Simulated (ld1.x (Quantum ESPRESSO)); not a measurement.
# Pseudopotential generation for Sn: RRKJ, PBE

Task: generate the file, and judge it by its errors in other configurations, its logarithmic derivatives, its ghosts and its cutoff.

The numbers are computed with ld1.x (Quantum ESPRESSO) 7.5 (PBE, scalar-relativistic, spin-unpolarised reference atom).

### 1 The atom and the settings

Typed settings, in words:

* element: tin (Sn, Z = 50)
* type: norm-conserving RRKJ (Kleinman–Bylander form)
* frozen core: [Kr]
* valence charge: 14
* reference configuration: 4d10 5s2 5p2
* partial waves: 5p (bound): rc 2.80 bohr; 4d (bound): rc 0.90 bohr; 4f channel at 0.25 Ry: rc 2.10 bohr; 5s (bound): rc 2.15 bohr
* local potential: the s channel
* core correction: Bessel-smoothed model core inside 0.70 bohr

### 2 The generation run

Sn.in

```
 &input
   title='Sn', zed=50., rel=1, dft='PBE', iswitch=3,
   config='[Kr] 4d10 4f-2 5s2 5p2',
   nld=4, rlderiv=3.05, eminld=-4.0, emaxld=5.0, deld=0.02
 /
 &inputp
   pseudotype=2, tm=.false., lloc=0,
   nlcc=.true., new_core_ps=.true., rcore=0.70,
   file_pseudopw='Sn.UPF', file_wfcaegen='ae.wfc', file_wfcncgen='nc.wfc', file_beta='beta', file_chi='chi'
 /
4
5P  2  1   2.00   0.00  2.80  2.80  0.0
4D  3  2  10.00   0.00  0.90  0.90  0.0
4F  4  3  -2.00   0.25  2.10  2.10  0.0
5S  1  0   2.00   0.00  2.15  2.15  0.0
 &test
   configts(1)='4d10 5s2 5p2'
 /
```

The run is started by

```console
$ ld1.x < Sn.in > Sn.out
```

The output, Sn.out (without the banner and most projector matrices):

```text
     Program LD1 v.7.5
     --------------------------- All-electron run ----------------------------

     Sn
     scalar relativistic calculation

     atomic number is 50.00
     dft =PBE   lsd =0 sic =0 latt =0  beta=0.20 tr2=1.0E-14
     Exchange-correlation= PBE
                           (   1   4   3   4   0   0   0)
     mesh =1243 r(mesh) = 100.78374 a.u. xmin = -7.00 dx = 0.01250
     1 Ry =  13.60569312 eV, c = 137.03599908

     n l     nl                  e(Ry)          e(Ha)          e(eV)
     1 0     1S 1( 2.00)     -2132.5094     -1066.2547    -29014.2686
     2 0     2S 1( 2.00)      -321.9321      -160.9660     -4380.1088
     2 1     2P 1( 6.00)      -288.9932      -144.4966     -3931.9523
     3 0     3S 1( 2.00)       -62.1247       -31.0624      -845.2497
     3 1     3P 1( 6.00)       -51.3616       -25.6808      -698.8107
     4 0     4S 1( 2.00)        -9.8437        -4.9218      -133.9301
     4 1     4P 1( 6.00)        -6.5928        -3.2964       -89.7001
     3 2     3D 1(10.00)       -34.7961       -17.3980      -473.4246
     4 2     4D 1(10.00)        -1.8991        -0.9496       -25.8391
     5 0     5S 1( 2.00)        -0.7753        -0.3877       -10.5488
     5 1     5P 1( 2.00)        -0.2715        -0.1358        -3.6941

     final scf error:  8.2E-15 reached in  31 iterations

     Etot =  -12354.410875 Ry,   -6177.205437 Ha, -168090.323077 eV

     Ekin =   12899.149735 Ry,    6449.574868 Ha,  175501.872843 eV
     Encl =  -29875.374000 Ry,  -14937.687000 Ha, -406475.170578 eV
     Eh   =    4951.344976 Ry,    2475.672488 Ha,   67366.480290 eV
     Exc  =    -329.531586 Ry,    -164.765793 Ha,   -4483.505633 eV

     normalization and overlap integrals

     s(1S/1S) =  1.000000  <r> =   0.0291  <r2> =    0.0011  r(max) =   0.0188
     s(2S/2S) =  1.000000  <r> =   0.1255  <r2> =    0.0186  r(max) =   0.1054
     s(2P/2P) =  1.000000  <r> =   0.1096  <r2> =    0.0147  r(max) =   0.0853
     s(3S/3S) =  1.000000  <r> =   0.3393  <r2> =    0.1317  r(max) =   0.3090
     s(3P/3P) =  1.000000  <r> =   0.3377  <r2> =    0.1323  r(max) =   0.3013
     s(4S/4S) =  1.000000  <r> =   0.8186  <r2> =    0.7582  r(max) =   0.7412
     s(4P/4P) =  1.000000  <r> =   0.8859  <r2> =    0.8969  r(max) =   0.7890
     s(3D/3D) =  1.000000  <r> =   0.3146  <r2> =    0.1175  r(max) =   0.2498
     s(4D/4D) =  1.000000  <r> =   1.0991  <r2> =    1.4383  r(max) =   0.8829
     s(5S/5S) =  1.000000  <r> =   2.3966  <r2> =    6.5684  r(max) =   2.0147
     s(5P/5P) =  1.000000  <r> =   3.2510  <r2> =   12.4120  r(max) =   2.5548

     ------------------------ End of All-electron run ------------------------

     --------------------- Generating NC pseudopotential ---------------------

      Generating local pot.: lloc=0, matching radius rcloc =   2.1500

      Computing core charge for nlcc:

       r > 0.71 : true rho core
      Core charge pseudized with two Bessel functions
      Integrated core pseudo-charge :  12.16

      Wfc   5P  rcut= 2.823  Estimated cut-off energy=       21.94 Ry
      This function has    0 nodes for 0 < r <    2.823

      Wfc   4D  rcut= 0.894  Estimated cut-off energy=      287.34 Ry
      This function has    0 nodes for 0 < r <    0.894

      Wfc   4F  rcut= 2.092  Estimated cut-off energy=       64.37 Ry
      This function has    0 nodes for 0 < r <    2.092

     ------------------- End of pseudopotential generation -------------------

     [... the all-electron block is printed once more ...]


     Computing logarithmic derivative in   3.06255
     Computing logarithmic derivative in   3.06255
     Computing the partial wave expansion
       no projector for channel:   0
     R is outside the sphere for l=    1 j= 0.00
     R is outside the sphere for l=    2 j= 0.00
     R is outside the sphere for l=    3 j= 0.00

     ---------------------- Testing the pseudopotential ----------------------

     Sn
     scalar relativistic calculation

     atomic number is 50.00   valence charge is 14.00
     dft =PBE   lsd =0 sic =0 latt =0  beta=0.20 tr2=1.0E-14
     mesh =1243 r(mesh) = 100.78374 xmin = -7.00 dx = 0.01250

     n l     nl             e AE (Ry)        e PS (Ry)    De AE-PS (Ry)
     3 2     4D   1(10.00)       -1.89914       -1.89914        0.00000
     1 0     5S   1( 2.00)       -0.77532       -0.77533        0.00000
     2 1     5P   1( 2.00)       -0.27151       -0.27151        0.00000

     eps = 9.6E-15  iter = 15

     Etot =  -12354.410875 Ry,   -6177.205437 Ha, -168090.323077 eV
     Etotps =  -163.753221 Ry,     -81.876611 Ha,   -2227.976075 eV

     Ekin =     102.591879 Ry,      51.295940 Ha,    1395.833623 eV
     Encl =    -207.013279 Ry,    -103.506640 Ha,   -2816.559147 eV
     Ehrt =     119.445656 Ry,      59.722828 Ha,    1625.140946 eV
     Ecxc =     -49.184615 Ry,     -24.592307 Ha,    -669.190777 eV
     (Ecc =     -25.992914 Ry,     -12.996457 Ha,    -353.651616 eV)
     Epseu=    -129.592863 Ry,     -64.796431 Ha,   -1763.200720 eV

     ---------------------- End of pseudopotential test ----------------------
```

It took 1.7 s on 1 thread of Neoverse-V1, shared host. (Generation and the later configuration tests together.)

Partial waves on a coarse radial grid (AE all-electron, PS pseudo):

```csv
r (bohr),5p AE,5p PS,5s AE,5s PS
0.140,0.0274,0.0014,-0.0153,0.0201
0.280,0.1471,0.0060,0.2145,0.0422
0.420,-0.0396,0.0153,-0.0736,0.0686
0.560,-0.2080,0.0312,-0.3142,0.1018
0.700,-0.2546,0.0556,-0.3374,0.1446
0.840,-0.2017,0.0898,-0.2044,0.1996
0.980,-0.0955,0.1343,-0.0062,0.2686
1.120,0.0286,0.1881,0.1960,0.3506
1.260,0.1501,0.2491,0.3715,0.4415
1.400,0.2590,0.3138,0.5100,0.5328
1.540,0.3513,0.3784,0.6105,0.6141
1.680,0.4266,0.4390,0.6772,0.6764
1.820,0.4859,0.4920,0.7157,0.7152
1.960,0.5308,0.5350,0.7316,0.7315
2.100,0.5632,0.5670,0.7300,0.7300
2.240,0.5849,0.5882,0.7151,0.7151
2.380,0.5976,0.5999,0.6907,0.6907
2.520,0.6027,0.6038,0.6595,0.6595
2.660,0.6015,0.6017,0.6239,0.6239
2.800,0.5952,0.5952,0.5856,0.5856
2.940,0.5848,0.5848,0.5461,0.5461
3.080,0.5711,0.5711,0.5064,0.5064
3.220,0.5548,0.5548,0.4675,0.4675
3.360,0.5367,0.5367,0.4297,0.4297
3.500,0.5172,0.5172,0.3936,0.3936
3.640,0.4968,0.4968,0.3594,0.3594
```

### 3 Transferability test

Sn.test.in

```
 &input
   title='Sn', zed=50., rel=1, dft='PBE', iswitch=2,
   config='[Kr] 4d10 4f-2 5s2 5p2'
 /
 &test
   file_pseudo='Sn.UPF', nconf=8,
   configts(1)='4d10 5s2 5p2',
   configts(2)='4d10 5s2 5p1',
   configts(3)='4d10 5s2 5p0',
   configts(4)='4d10 5s1 5p0',
   configts(5)='4d10 5s1 5p3',
   configts(6)='4d9 5s2 5p2',
   configts(7)='4d9 5s2 5p3',
   configts(8)='4d10 5s0 5p4'
 /
```

The run is started by

```console
$ ld1.x < Sn.test.in > Sn.test.out
```

Sn.test.out, the pseudopotential blocks:

```text
     ---------------------- Testing the pseudopotential ----------------------

     Sn
     scalar relativistic calculation

     atomic number is 50.00   valence charge is 14.00
     dft =PBE   lsd =0 sic =0 latt =0  beta=0.20 tr2=1.0E-14
     mesh =1243 r(mesh) = 100.78374 xmin = -7.00 dx = 0.01250

     n l     nl             e AE (Ry)        e PS (Ry)    De AE-PS (Ry)
     3 2     4D   1(10.00)       -1.89914       -1.89914        0.00000
     1 0     5S   1( 2.00)       -0.77532       -0.77533        0.00000
     2 1     5P   1( 2.00)       -0.27151       -0.27151        0.00000

     eps = 3.1E-15  iter = 23

     Etot =  -12354.410875 Ry,   -6177.205437 Ha, -168090.323077 eV
     Etotps =  -163.753218 Ry,     -81.876609 Ha,   -2227.976032 eV

     Ekin =     102.591882 Ry,      51.295941 Ha,    1395.833661 eV
     Encl =    -207.013278 Ry,    -103.506639 Ha,   -2816.559137 eV
     Ehrt =     119.445656 Ry,      59.722828 Ha,    1625.140934 eV
     Ecxc =     -49.184615 Ry,     -24.592307 Ha,    -669.190775 eV
     (Ecc =     -25.992914 Ry,     -12.996457 Ha,    -353.651616 eV)
     Epseu=    -129.592862 Ry,     -64.796431 Ha,   -1763.200714 eV

     ---------------------- End of pseudopotential test ----------------------

     ---------------------- Testing the pseudopotential ----------------------

     Sn
     [...]
     n l     nl             e AE (Ry)        e PS (Ry)    De AE-PS (Ry)
     3 2     4D   1(10.00)       -2.48469       -2.48009       -0.00459
     1 0     5S   1( 2.00)       -1.30909       -1.30879       -0.00030
     2 1     5P   1( 1.00)       -0.75374       -0.75367       -0.00007

     eps = 8.9E-15  iter = 17

     Etot =  -12353.905608 Ry,   -6176.952804 Ha, -168083.448573 eV
     Etotps =  -163.247872 Ry,     -81.623936 Ha,   -2221.100448 eV
     dEtot_ae =       0.505267 Ry
     dEtot_ps =       0.505346 Ry,   Delta E=      -0.000079 Ry

     [...]
     ---------------------- End of pseudopotential test ----------------------

     ---------------------- Testing the pseudopotential ----------------------

     Sn
     [...]
     n l     nl             e AE (Ry)        e PS (Ry)    De AE-PS (Ry)
     3 2     4D   1(10.00)       -3.17575       -3.16346       -0.01229  !
     1 0     5S   1( 2.00)       -1.91763       -1.91706       -0.00057
     2 1     5P   1( 0.00)       -1.30765       -1.30751       -0.00014

     eps = 1.7E-15  iter = 14

     Etot =  -12352.880119 Ry,   -6176.440059 Ha, -168069.496083 eV
     Etotps =  -162.222245 Ry,     -81.111122 Ha,   -2207.146079 eV
     dEtot_ae =       1.530756 Ry
     dEtot_ps =       1.530973 Ry,   Delta E=      -0.000218 Ry

     [...]
     ---------------------- End of pseudopotential test ----------------------

     ---------------------- Testing the pseudopotential ----------------------

     Sn
     [...]
     n l     nl             e AE (Ry)        e PS (Ry)    De AE-PS (Ry)
     3 2     4D   1(10.00)       -4.04706       -4.03146       -0.01560  !
     1 0     5S   1( 1.00)       -2.64311       -2.64434        0.00123
     2 1     5P   1( 0.00)       -1.96962       -1.96983        0.00021

     eps = 6.3E-16  iter = 12

     Etot =  -12350.603760 Ry,   -6175.301880 Ha, -168038.524645 eV
     Etotps =  -159.945310 Ry,     -79.972655 Ha,   -2176.166801 eV
     dEtot_ae =       3.807115 Ry
     dEtot_ps =       3.807908 Ry,   Delta E=      -0.000794 Ry

     [...]
     ---------------------- End of pseudopotential test ----------------------

     ---------------------- Testing the pseudopotential ----------------------

     Sn
     [...]
     n l     nl             e AE (Ry)        e PS (Ry)    De AE-PS (Ry)
     3 2     4D   1(10.00)       -2.00782       -2.01140        0.00358
     1 0     5S   1( 1.00)       -0.83895       -0.83967        0.00072
     2 1     5P   1( 3.00)       -0.31727       -0.31713       -0.00014

     eps = 3.7E-15  iter = 23

     Etot =  -12353.897991 Ry,   -6176.948995 Ha, -168083.344936 eV
     Etotps =  -163.239872 Ry,     -81.619936 Ha,   -2220.991602 eV
     dEtot_ae =       0.512884 Ry
     dEtot_ps =       0.513346 Ry,   Delta E=      -0.000462 Ry

     [...]
     ---------------------- End of pseudopotential test ----------------------

     ---------------------- Testing the pseudopotential ----------------------

     Sn
     [...]
     n l     nl             e AE (Ry)        e PS (Ry)    De AE-PS (Ry)
     3 2     4D   1( 9.00)       -2.93573       -2.98785        0.05213  !
     1 0     5S   1( 2.00)       -1.48133       -1.48079       -0.00054
     2 1     5P   1( 2.00)       -0.87023       -0.86399       -0.00624  !

     eps = 9.3E-15  iter = 19

     Etot =  -12352.008099 Ry,   -6176.004049 Ha, -168057.631642 eV
     Etotps =  -161.324093 Ry,     -80.662046 Ha,   -2194.926099 eV
     dEtot_ae =       2.402776 Ry
     dEtot_ps =       2.429125 Ry,   Delta E=      -0.026349 Ry

     [...]
     ---------------------- End of pseudopotential test ----------------------

     ---------------------- Testing the pseudopotential ----------------------

     Sn
     [...]
     n l     nl             e AE (Ry)        e PS (Ry)    De AE-PS (Ry)
     3 2     4D   1( 9.00)       -2.32176       -2.38188        0.06012  !
     1 0     5S   1( 2.00)       -0.91758       -0.91951        0.00193
     2 1     5P   1( 3.00)       -0.35217       -0.34885       -0.00331

     eps = 5.7E-15  iter = 23

     Etot =  -12352.612679 Ry,   -6176.306339 Ha, -168065.857372 eV
     Etotps =  -161.924024 Ry,     -80.962012 Ha,   -2203.088586 eV
     dEtot_ae =       1.798196 Ry
     dEtot_ps =       1.829194 Ry,   Delta E=      -0.030997 Ry

     [...]
     ---------------------- End of pseudopotential test ----------------------

     ---------------------- Testing the pseudopotential ----------------------

     Sn
     [...]
     n l     nl             e AE (Ry)        e PS (Ry)    De AE-PS (Ry)
     3 2     4D   1(10.00)       -2.10929       -2.11758        0.00829  !
     1 0     5S   1( 0.00)       -0.89659       -0.89835        0.00176
     2 1     5P   1( 4.00)       -0.35892       -0.35875       -0.00018

     eps = 3.2E-15  iter = 23

     Etot =  -12353.368240 Ry,   -6176.684120 Ha, -168076.137310 eV
     Etotps =  -162.708689 Ry,     -81.354344 Ha,   -2213.764490 eV
     dEtot_ae =       1.042635 Ry
     dEtot_ps =       1.044529 Ry,   Delta E=      -0.001894 Ry

     [...]
     ---------------------- End of pseudopotential test ----------------------
```

Excitation and ionisation energies from 4d10 5s2 5p2, with the error of the potential.

```tsv
valence configuration	charge	ΔE all-electron (eV)	error AE − PS (meV)
4d10 5s2 5p1	+1	6.875	-1.1
4d10 5s2 5p0	+2	20.827	-3.0
4d10 5s1 5p0	+3	51.798	-11
4d10 5s1 5p3	0	6.978	-6.3
4d9 5s2 5p2	+1	32.691	-358
4d9 5s2 5p3	0	24.466	-422
4d10 5s0 5p4	0	14.186	-26
```

### 4 Does it scatter like the atom?

Taken from the files of the generation run. The phase is arctan(r·u′/u) with u = r·R, unwrapped, with energies in Ry. A pole is an energy at which the radial function vanishes at the test radius. The pseudo phase is shifted by a multiple of π to meet the all-electron one at the reference energy. Levels narrower than the energy grid can be missing from the poles. The last column is the largest difference on the grid between −1 and +1 Ry.

| channel | radius (bohr) | reference (Ry) | poles AE | poles PS | window around the reference with phases within 0.05 rad (Ry) | largest difference near zero (rad) |
| --- | --- | --- | --- | --- | --- | --- |
| s | 3.06 | -0.78 | -0.14 | -0.14, 4.76 | below 1.6 | 0.008 |
| p | 3.06 | -0.27 | 0.86 | 0.85 | below 2.6 | 0.002 |
| d | 3.06 | -1.90 | -1.88, 2.64 | -1.88, 3.10 | below 0.2 | 0.297 |
| f | 3.06 | 0.25 | 2.32 | 2.43 | below 2.6 | 0.001 |

Phases (rad) along the scan:

```csv
E (Ry),d AE,d PS,f AE,f PS
-4.00,1.406,1.406,1.421,1.421
-3.52,1.395,1.395,1.413,1.413
-3.04,1.380,1.380,1.403,1.403
-2.56,1.358,1.359,1.391,1.391
-2.08,1.296,1.296,1.377,1.377
-1.60,-1.787,-1.786,1.359,1.359
-1.12,-1.843,-1.841,1.334,1.334
-0.64,-1.911,-1.905,1.300,1.300
-0.16,-2.032,-2.015,1.246,1.246
0.32,-2.344,-2.273,1.145,1.145
0.80,-3.405,-3.108,0.887,0.888
1.28,-4.285,-4.133,-0.220,-0.197
1.76,-4.540,-4.464,-1.270,-1.246
2.24,-4.653,-4.597,-1.541,-1.512
2.72,-4.723,-4.671,-1.705,-1.649
3.20,-4.780,-4.722,-1.983,-1.788
3.68,-4.838,-4.765,-3.547,-2.084
4.16,-4.917,-4.806,-4.422,-3.416
4.64,-5.061,-4.854,-4.590,-4.319
```

### 5 Plane-wave convergence, by spherical Bessel functions

A separate test, outside the generator: the pseudo-atom's Hamiltonian at the reference potential is diagonalised in spherical Bessel functions j_l(qr) that vanish at 20 bohr, with q² up to the cutoff.

All-electron valence levels (Ry): 5p -0.2715, 4d -1.8991, 5s -0.7753. The lowest levels of each channel (Ry) by cutoff; the last column sums, over occupied levels, occupation times the distance from the level at 400 Ry. A positive value at high cutoff is not a bound level.

```csv
cutoff (Ry),p #1,d #1,f #1,s #1,Σ f·Δε (mRy)
8,-0.2594,0.0326,0.1045,-0.7600,19373.5
15,-0.2712,0.0156,0.1045,-0.7682,19164.1
25,-0.2715,-0.3342,0.1045,-0.7741,15653.9
40,-0.2715,-1.4375,0.1045,-0.7751,4618.1
55,-0.2715,-1.7950,0.1045,-0.7753,1043.6
90,-0.2715,-1.8909,0.1045,-0.7753,84.3
120,-0.2715,-1.8916,0.1045,-0.7753,76.6
180,-0.2715,-1.8975,0.1045,-0.7753,18.0
200,-0.2715,-1.8986,0.1045,-0.7753,7.1
260,-0.2715,-1.8992,0.1045,-0.7753,1.2
300,-0.2715,-1.8992,0.1045,-0.7753,1.0
400,-0.2715,-1.8993,0.1045,-0.7753,0.0
```

The sum stays within 10 mRy from 200 Ry and within 1 mRy from 300 Ry. The sum leaves out empty levels, which can need more. Ghost test: no level below the all-electron spectrum of its channel (p, d, f, s tested).

### 6 Summary of results

| quantity | value |
| --- | --- |
| cutoffs for 10 and 1 mRy, occupied levels | 200 Ry and 300 Ry |
| bound ghosts | none found |
| largest test error (AE − PS) | -422 meV, for 4d9 5s2 5p3 |
| largest phase difference near zero energy, channels read | 0.297 rad |

**Reading.** By total energies transferability is poor: the largest error is 422 meV on 24.5 eV, for 4d9 5s2 5p3. The potential is very hard: the looser tolerance needs 200 Ry. The slowest occupied level is 4d: taken alone it needs 200 Ry to come within 1 mRy, against 30 Ry for 5s. No bound ghost shows below the valence levels. Of the channels read, d scatters worst near zero energy, by up to 0.30 rad. These are tests on the free atom; a crystal test is still owed.
